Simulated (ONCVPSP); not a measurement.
# An ONCV potential for osmium, from input to tests

Task: generate the file, and judge it by its errors in other configurations, its logarithmic derivatives, its ghosts and its cutoff.

Method: ONCVPSP 4.0.1.1 (patched build), LDA (Perdew-Wang 92), scalar-relativistic.

### 1 The design

The settings as typed:

| Property | Result |
| --- | --- |
| element | osmium (Os, Z = 76) |
| type | optimised norm-conserving Vanderbilt (ONCV) |
| frozen core | [Kr] 4d10 4f14 |
| valence charge | 16 |
| reference configuration | 5s2 5p6 5d6 6s2 |
| partial waves | 5s+6s: rc 1.90 bohr, ncon 5, nbas 9, qcut 8.2 1/bohr, 2 projectors; 5p: rc 1.55 bohr, ncon 4, nbas 8, qcut 10.7 1/bohr, 2 projectors, debl 0.6 Ha; 5d: rc 2.00 bohr, ncon 4, nbas 9, qcut 6.7 1/bohr, 2 projectors, debl 0.6 Ha |
| local potential | polynomial inside 1.30 bohr (lpopt 2, dvloc0 0 Ha) |
| core correction | not asked for |

The outer shells as boxes (Hund's rule for the drawing; the calculation is spin-unpolarised):

```
[Kr] core
4d [↑↓][↑↓][↑↓][↑↓][↑↓]
4f [↑↓][↑↓][↑↓][↑↓][↑↓][↑↓][↑↓]
5s [↑↓]
5p [↑↓][↑↓][↑↓]
5d [↑↓][↑ ][↑ ][↑ ][↑ ]
6s [↑↓]
```

### 2 The generation run

The input, Os.dat:

```
# ATOM AND REFERENCE CONFIGURATION
# atsym  z   nc   nv     iexc    psfile
  Os 76.00   10    4  -001012      upf
#
#   n    l    f
    1    0    2.00
    2    0    2.00
    2    1    6.00
    3    0    2.00
    3    1    6.00
    3    2   10.00
    4    0    2.00
    4    1    6.00
    4    2   10.00
    4    3   14.00
    5    0    2.00
    5    1    6.00
    5    2    6.00
    6    0    2.00
#
# PSEUDOPOTENTIAL AND OPTIMIZATION
# lmax
    2
#
#   l,   rc,      ep,       ncon, nbas, qcut
    0    1.90    0.00    5    9    8.20
    1    1.55    0.00    4    8   10.70
    2    2.00    0.00    4    9    6.70
#
# LOCAL POTENTIAL
# lloc, lpopt,  rc(5),   dvloc0
    4    2    1.30    0.00
#
# VANDERBILT-KLEINMAN-BYLANDER PROJECTORs
# l, nproj, debl
    0    2    0.30
    1    2    0.60
    2    2    0.60
#
# MODEL CORE CHARGE
# icmod, fcfact, rcfact
    0    0.00    0.00
#
# LOG DERIVATIVE ANALYSIS
# epsh1, epsh2, depsh
   -5.00    5.00    0.04
#
# OUTPUT GRID
# rlmax, drl
    6.00    0.01
#
# TEST CONFIGURATIONS
# ncnf
    4
# nvcnf
#   n    l    f
    4
    5    0    2.00
    5    1    6.00
    5    2    6.00
    6    0    1.00
#
    4
    5    0    2.00
    5    1    6.00
    5    2    6.00
    6    0    0.00
#
    4
    5    0    2.00
    5    1    6.00
    5    2    5.00
    6    0    0.00
#
    4
    5    0    2.00
    5    1    6.00
    5    2    6.00
    6    0    1.50
#
```

Launch:

```bash
$ oncvpsp.x < Os.dat > Os.out
```

What the program wrote to Os.out (without the consistency checks and plot data):

```text
ONCVPSP  (Optimized Norm-Conservinng Vanderbilt PSeudopotential)
scalar-relativistic version 4.0.1.1, modified

#   n    l    f        energy (Ha)
    1    0    2.00    -2.7128288E+03
    2    0    2.00    -4.7250989E+02
    2    1    6.00    -4.1157040E+02
    3    0    2.00    -1.0994365E+02
    3    1    6.00    -9.2054561E+01
    3    2   10.00    -7.2043577E+01
    4    0    2.00    -2.3176910E+01
    4    1    6.00    -1.7307624E+01
    4    2   10.00    -1.0022327E+01
    4    3   14.00    -1.9218142E+00
    5    0    2.00    -3.3749736E+00
    5    1    6.00    -1.8762239E+00
    5    2    6.00    -2.3746054E-01
    6    0    2.00    -2.3442202E-01

Reference configufation results
  iterations    27
  all-electron total energy (Ha)   -1.72440166D+04

Begin loop to  construct optimized pseudo wave functions
and semi-local pseudopoentials for all angular momenta

Calculating optimized projector #   1

 for l=   0

    Fraction of norm inside rc  0.986713
    Optimizing pswf for qcut=   8.19 a_B^-1,  ecut=  33.57 Ha
    Residual kinetic energy error=  2.88D-07 Ha

    Energy error per electron        Cutoff
         Ha          eV             Ha
         0.01000     0.27211       16.99
         0.00100     0.02721       22.21
         0.00010     0.00272       26.10
         0.00001     0.00027       29.28

Calculating optimized projector #   2

 for l=   0

    Fraction of norm inside rc  0.131977
    Optimizing pswf for qcut=   8.19 a_B^-1,  ecut=  33.57 Ha
    Residual kinetic energy error=  3.08D-07 Ha

    Energy error per electron        Cutoff
         Ha          eV             Ha
         0.01000     0.27211       13.75
         0.00100     0.02721       20.51
         0.00010     0.00272       25.23
         0.00001     0.00027       29.02

WARNING wellstate: negative energy specified for n= 6 l=  1
WARNING scattering state with energy  0.25000000
WARNING will be used for the first projector

   Wellstate for l =  1  n =  6
     eigenvalue =   0.2500
     asymptotic potential =   0.7500
     half-point radius =  3.4331

Calculating optimized projector #   1

 for l=   1

    Fraction of norm inside rc  0.838821
    Optimizing pswf for qcut=  10.69 a_B^-1,  ecut=  57.14 Ha
    Residual kinetic energy error=  3.10D-08 Ha

    Energy error per electron        Cutoff
         Ha          eV             Ha
         0.01000     0.27211       24.87
         0.00100     0.02721       33.30
         0.00010     0.00272       39.88
         0.00001     0.00027       45.17

Calculating optimized projector #   2

 for l=   1

    Fraction of norm inside rc  0.073244
    Optimizing pswf for qcut=  10.69 a_B^-1,  ecut=  57.14 Ha
    Residual kinetic energy error=  9.49D-09 Ha

    Energy error per electron        Cutoff
         Ha          eV             Ha
         0.01000     0.27211       18.89
         0.00100     0.02721       30.17
         0.00010     0.00272       38.02
         0.00001     0.00027       44.40

   Wellstate for l =  2  n =  6
     eigenvalue =   0.3625
     asymptotic potential =   0.8625
     half-point radius =  5.8568

Calculating optimized projector #   1

 for l=   2

    Fraction of norm inside rc  0.673263
    Optimizing pswf for qcut=   6.70 a_B^-1,  ecut=  22.45 Ha
    Residual kinetic energy error=  3.80D-06 Ha

    Energy error per electron        Cutoff
         Ha          eV             Ha
         0.01000     0.27211       12.53
         0.00100     0.02721       16.07
         0.00010     0.00272       18.92
         0.00001     0.00027       21.65

Calculating optimized projector #   2

 for l=   2

    Fraction of norm inside rc  0.109245
    Optimizing pswf for qcut=   6.70 a_B^-1,  ecut=  22.45 Ha
    Residual kinetic energy error=  1.45D-06 Ha

    Energy error per electron        Cutoff
         Ha          eV             Ha
         0.01000     0.27211       10.56
         0.00100     0.02721       14.64
         0.00010     0.00272       18.00
         0.00001     0.00027       20.49

Construct Vanderbilt / Kleinmman-Bylander projectors

B matrix Hermiticity error, ll=   0
   1   2    4.8296E-04

  Orthonormal projector coefficients -8.0960E+00  2.3349E+00

B matrix Hermiticity error, ll=   1
   1   2    3.3596E-04

  Orthonormal projector coefficients  6.3362E+00 -3.8652E-02

B matrix Hermiticity error, ll=   2
   1   2    5.1948E-05

  Orthonormal projector coefficients  1.0959E+00  3.5586E-01

Pseudoatom total energy  -91.517075

Diagnostic tests using Vanderbilt-Kleinman-Bylander pseudopotentials
  1 or more projectors used as specified by nproj input data

   l    rcore       rmatch      e in        delta e   norm test  slope test

   0   1.9015681   1.9593038  -3.3749736  -0.0009518   1.0141485   1.0139377
   0   1.9015681   1.9593038  -0.2344220   0.0000654   1.0007206   1.0001878

   1   1.5516028   1.5987128  -1.8762239  -0.0000225   1.0002102   1.0002165
   1   1.5516028   1.5987128   0.2500000  -0.0000461   1.0003859   1.0003859

   2   2.0067520   2.0676814  -0.2374605   0.0000030   1.0000816   1.0001006
   2   2.0067520   2.0676814   0.3625395   0.0000098   1.0001964   1.0001964

 Testing for bound ghosts
   n   l    E NL Schr. Eq   E Basis Diag.   E Cutoff

   1   0       -3.375925       -3.375925     97.40
       0                       -2.415486     97.40  WARNING - GHOST(-)
   2   0       -0.234357       -0.216579     97.40

   2   1       -1.876246       -1.876230    126.09

   3   2       -0.237458       -0.236181    110.07

 Testing for highly-localized positive-energy ghosts
       l    <radius>/rc     E Basis Diag.   E Cutoff

Test configuration 0

   n   l     f        eae           eps        diff
   1   0  2.0000-2712.82878198
   2   0  2.0000 -472.50988726
   2   1  6.0000 -411.57039579
   3   0  2.0000 -109.94364875
   3   1  6.0000  -92.05456126
   3   2 10.0000  -72.04357728
   4   0  2.0000  -23.17690974
   4   1  6.0000  -17.30762397
   4   2 10.0000  -10.02232734
   4   3 14.0000   -1.92181420
   5   0  2.0000   -3.37497359   -3.37592535   -9.52D-04
   5   1  6.0000   -1.87622392   -1.87624645   -2.25D-05
   5   2  6.0000   -0.23746054   -0.23745755    2.99D-06
   6   0  2.0000   -0.23442202   -0.23435665    6.54D-05

    Total energies and differences
      AE_ref= -1.72440166D+04  AE_tst= -1.72440166D+04  dif=  0.00D+00
      PS_ref= -9.15170748D+01  PS_tst= -9.15170748D+01  dif=  1.42D-14
      PSP excitation error= -1.42D-14

Test configuration 1

   n   l     f        eae           eps        diff
   1   0  2.0000-2713.12850269
   2   0  2.0000 -472.80742472
   2   1  6.0000 -411.86800208
   3   0  2.0000 -110.24155957
   3   1  6.0000  -92.35247278
   3   2 10.0000  -72.34130624
   4   0  2.0000  -23.47499715
   4   1  6.0000  -17.60569428
   4   2 10.0000  -10.32031533
   4   3 14.0000   -2.21979924
   5   0  2.0000   -3.67327434   -3.67514401   -1.87D-03
   5   1  6.0000   -2.17515328   -2.17568565   -5.32D-04
   5   2  6.0000   -0.52925839   -0.52938460   -1.26D-04
   6   0  1.0000   -0.49491513   -0.49491892   -3.80D-06

    Total energies and differences
      AE_ref= -1.72440166D+04  AE_tst= -1.72436544D+04  dif=  3.62D-01
      PS_ref= -9.15170748D+01  PS_tst= -9.11547951D+01  dif=  3.62D-01
      PSP excitation error= -8.91D-05

Test configuration 2

   n   l     f        eae           eps        diff
   1   0  2.0000-2713.46823949
   2   0  2.0000 -473.14418471
   2   1  6.0000 -412.20486468
   3   0  2.0000 -110.57849465
   3   1  6.0000  -92.68940984
   3   2 10.0000  -72.67804517
   4   0  2.0000  -23.81202933
   4   1  6.0000  -17.94269412
   4   2 10.0000  -10.65718904
   4   3 14.0000   -2.55653348
   5   0  2.0000   -4.00949116   -4.01257357   -3.08D-03
   5   1  6.0000   -2.51123760   -2.51241220   -1.17D-03
   5   2  6.0000   -0.85362412   -0.85390708   -2.83D-04

    Total energies and differences
      AE_ref= -1.72440166D+04  AE_tst= -1.72430195D+04  dif=  9.97D-01
      PS_ref= -9.15170748D+01  PS_tst= -9.05196592D+01  dif=  9.97D-01
      PSP excitation error= -3.49D-04

Test configuration 3

   n   l     f        eae           eps        diff
   1   0  2.0000-2713.97572430
   2   0  2.0000 -473.65345775
   2   1  6.0000 -412.71413070
   3   0  2.0000 -111.08503463
   3   1  6.0000  -93.19595587
   3   2 10.0000  -73.18511141
   4   0  2.0000  -24.31758603
   4   1  6.0000  -18.44822490
   4   2 10.0000  -11.16270542
   4   3 14.0000   -3.06097838
   5   0  2.0000   -4.50592723   -4.51038478   -4.46D-03
   5   1  6.0000   -2.99804571   -2.99996261   -1.92D-03
   5   2  5.0000   -1.29723281   -1.29769438   -4.62D-04

    Total energies and differences
      AE_ref= -1.72440166D+04  AE_tst= -1.72419480D+04  dif=  2.07D+00
      PS_ref= -9.15170748D+01  PS_tst= -8.94476105D+01  dif=  2.07D+00
      PSP excitation error= -9.13D-04

Test configuration 4

   n   l     f        eae           eps        diff
   1   0  2.0000-2712.97305208
   2   0  2.0000 -472.65316126
   2   1  6.0000 -411.71370017
   3   0  2.0000 -110.08713081
   3   1  6.0000  -92.19804352
   3   2 10.0000  -72.18697052
   4   0  2.0000  -23.32048845
   4   1  6.0000  -17.45119591
   4   2 10.0000  -10.16586334
   4   3 14.0000   -2.06536432
   5   0  2.0000   -3.51877558   -3.52013557   -1.36D-03
   5   1  6.0000   -2.02042354   -2.02067356   -2.50D-04
   5   2  6.0000   -0.37867081   -0.37872289   -5.21D-05
   6   0  1.5000   -0.36114291   -0.36110386    3.90D-05

    Total energies and differences
      AE_ref= -1.72440166D+04  AE_tst= -1.72438681D+04  dif=  1.49D-01
      PS_ref= -9.15170748D+01  PS_tst= -9.13685364D+01  dif=  1.49D-01
      PSP excitation error= -2.65D-05
```

Wall time 5.7 s (1 thread of Neoverse-N1, shared host).

The projector energies used in the p channel were -1.876, 0.250 Ha; the program set a typed value aside.

Partial waves on a coarse radial grid (AE all-electron, PS pseudo):

| r (bohr) | 5p AE | 5p PS |
| --- | --- | --- |
| 0.100 | 0.2215 | 0.0124 |
| 0.200 | 0.1489 | 0.0531 |
| 0.300 | -0.4569 | 0.1296 |
| 0.400 | -0.5375 | 0.2470 |
| 0.500 | -0.2100 | 0.4019 |
| 0.600 | 0.2284 | 0.5794 |
| 0.700 | 0.6084 | 0.7560 |
| 0.800 | 0.8734 | 0.9064 |
| 0.900 | 1.0231 | 1.0106 |
| 1.000 | 1.0795 | 1.0594 |
| 1.100 | 1.0689 | 1.0551 |
| 1.200 | 1.0147 | 1.0083 |
| 1.300 | 0.9351 | 0.9331 |
| 1.400 | 0.8434 | 0.8429 |
| 1.500 | 0.7484 | 0.7483 |
| 1.600 | 0.6560 | 0.6559 |
| 1.700 | 0.5694 | 0.5693 |
| 1.800 | 0.4905 | 0.4904 |
| 1.900 | 0.4199 | 0.4198 |
| 2.000 | 0.3577 | 0.3576 |
| 2.100 | 0.3034 | 0.3034 |
| 2.200 | 0.2565 | 0.2565 |
| 2.300 | 0.2163 | 0.2162 |
| 2.400 | 0.1819 | 0.1818 |
| 2.500 | 0.1526 | 0.1526 |
| 2.600 | 0.1279 | 0.1279 |

### 3 Transferability, from the output's test configurations

Excitation and ionisation energies from 5s2 5p6 5d6 6s2, with the error of the potential.

| valence configuration | charge | ΔE all-electron (eV) | error AE − PS (meV) |
| --- | --- | --- | --- |
| 5s2 5p6 5d6 6s1 | +1 | 9.856 | -2.4 |
| 5s2 5p6 5d6 6s0 | +2 | 27.132 | -9.5 |
| 5s2 5p6 5d5 6s0 | +3 | 56.288 | -25 |
| 5s2 5p6 5d6 6s1.5 | +0.5 | 4.041 | -0.7 |

### 4 Does it scatter like the atom?

Taken from the files of the generation run. The phase is arctan(r·R′/R) of the radial function R, unwrapped, with energies in Ha. A pole is an energy at which the radial function vanishes at the test radius. The pseudo phase is shifted by a multiple of π to meet the all-electron one at the reference energy. Levels narrower than the energy grid can be missing from the poles. The last column is the largest difference on the grid between −0.5 and +0.5 Ha.

| channel | radius (bohr) | reference (Ha) | poles AE | poles PS | window around the reference with phases within 0.05 rad (Ha) | largest difference near zero (rad) |
| --- | --- | --- | --- | --- | --- | --- |
| s | 1.92 | -0.23 | -3.25, 3.75 | -3.25, -2.38, 4.35 | -2.1 to 5.0 | 0.007 |
| p | 1.57 | -1.88 | -0.77 | -0.77 | the whole range | 0.000 |
| d | 2.03 | -0.24 | 0.51 | 0.51 | the whole range | 0.000 |

Phases (rad) along the scan:

| E (Ha) | s AE | s PS | d AE | d PS |
| --- | --- | --- | --- | --- |
| -4.96 | 1.315 | 4.452 | 1.379 | 1.379 |
| -4.48 | 1.273 | 4.408 | 1.366 | 1.366 |
| -4.00 | 1.169 | 4.300 | 1.349 | 1.349 |
| -3.52 | -0.523 | 2.609 | 1.329 | 1.329 |
| -3.04 | -1.690 | 1.435 | 1.302 | 1.302 |
| -2.56 | -1.802 | 1.222 | 1.263 | 1.263 |
| -2.08 | -1.879 | -1.835 | 1.203 | 1.203 |
| -1.60 | -1.968 | -1.948 | 1.094 | 1.094 |
| -1.12 | -2.106 | -2.093 | 0.826 | 0.826 |
| -0.64 | -2.367 | -2.360 | -0.181 | -0.181 |
| -0.16 | -2.940 | -2.940 | -1.215 | -1.215 |
| 0.32 | -3.740 | -3.733 | -1.506 | -1.506 |
| 0.80 | -4.193 | -4.179 | -1.648 | -1.648 |
| 1.28 | -4.400 | -4.384 | -1.766 | -1.766 |
| 1.76 | -4.513 | -4.495 | -1.922 | -1.922 |
| 2.24 | -4.584 | -4.565 | -2.248 | -2.248 |
| 2.72 | -4.635 | -4.613 | -3.182 | -3.186 |
| 3.20 | -4.674 | -4.649 | -4.074 | -4.077 |
| 3.68 | -4.708 | -4.678 | -4.373 | -4.375 |
| 4.16 | -4.738 | -4.703 | -4.502 | -4.504 |
| 4.64 | -4.768 | -4.726 | -4.575 | -4.577 |

### 5 Plane-wave cutoff and ghosts

From the same output: the cutoffs (Ha) at which the residual kinetic energy of the hardest occupied pseudo-wave falls to 1 and 0.1 mHa per electron are 33 Ha and 40 Ha.

The program's own ghost test: GHOST(-) flagged for s at -65.7 eV; no localised positive-energy state flagged.

Cutoff (Ha) at which the first wave of each channel reaches a given error (Ha per electron):

| error | s | p | d |
| --- | --- | --- | --- |
| 1.0e-02 | 17.0 | 24.9 | 12.5 |
| 3.2e-03 | 19.8 | 29.2 | 14.4 |
| 1.0e-03 | 22.2 | 33.3 | 16.1 |
| 3.2e-04 | 24.4 | 36.6 | 17.7 |
| 1.0e-04 | 26.1 | 39.9 | 18.9 |
| 3.2e-05 | 27.9 | 42.7 | 20.1 |
| 1.0e-05 | 29.3 | 45.2 | 21.6 |

### 6 Results

```
                                                quantity                         value
  cutoffs for 1 and 0.1 mHa per electron, occupied waves               33 Ha and 40 Ha
                                            bound ghosts                s at -65.73 eV
                                          GHOST(+) flags            none at low energy
                       largest miss of a reference level                   26 meV (5s)
                            largest test error (AE − PS)  -25 meV, for 5s2 5p6 5d5 6s0
largest phase difference near zero energy, channels read                     0.007 rad
                 projector energies reset by the program           p: -1.876, 0.250 Ha
```

What this shows: It has a bound ghost (s), a state that the atom doesn't have, and that rules the file out. By total energies transferability is good: the largest error is 25 meV on 56.3 eV, for 5s2 5p6 5d5 6s0. Atomic tests can pass in spite of a ghost, since they solve only for the levels asked. It counts as of middling hardness, with 33 Ha needed at the looser tolerance. At the looser tolerance the 5p wave is the slowest; 5s needs 22 Ha. Near zero energy the phases of the channels with partial waves agree within 0.007 rad. The pseudo curves have a pole with no partner nearby in the atom's: s at -2.38 Ha. These are tests on the free atom; a crystal test is still owed.
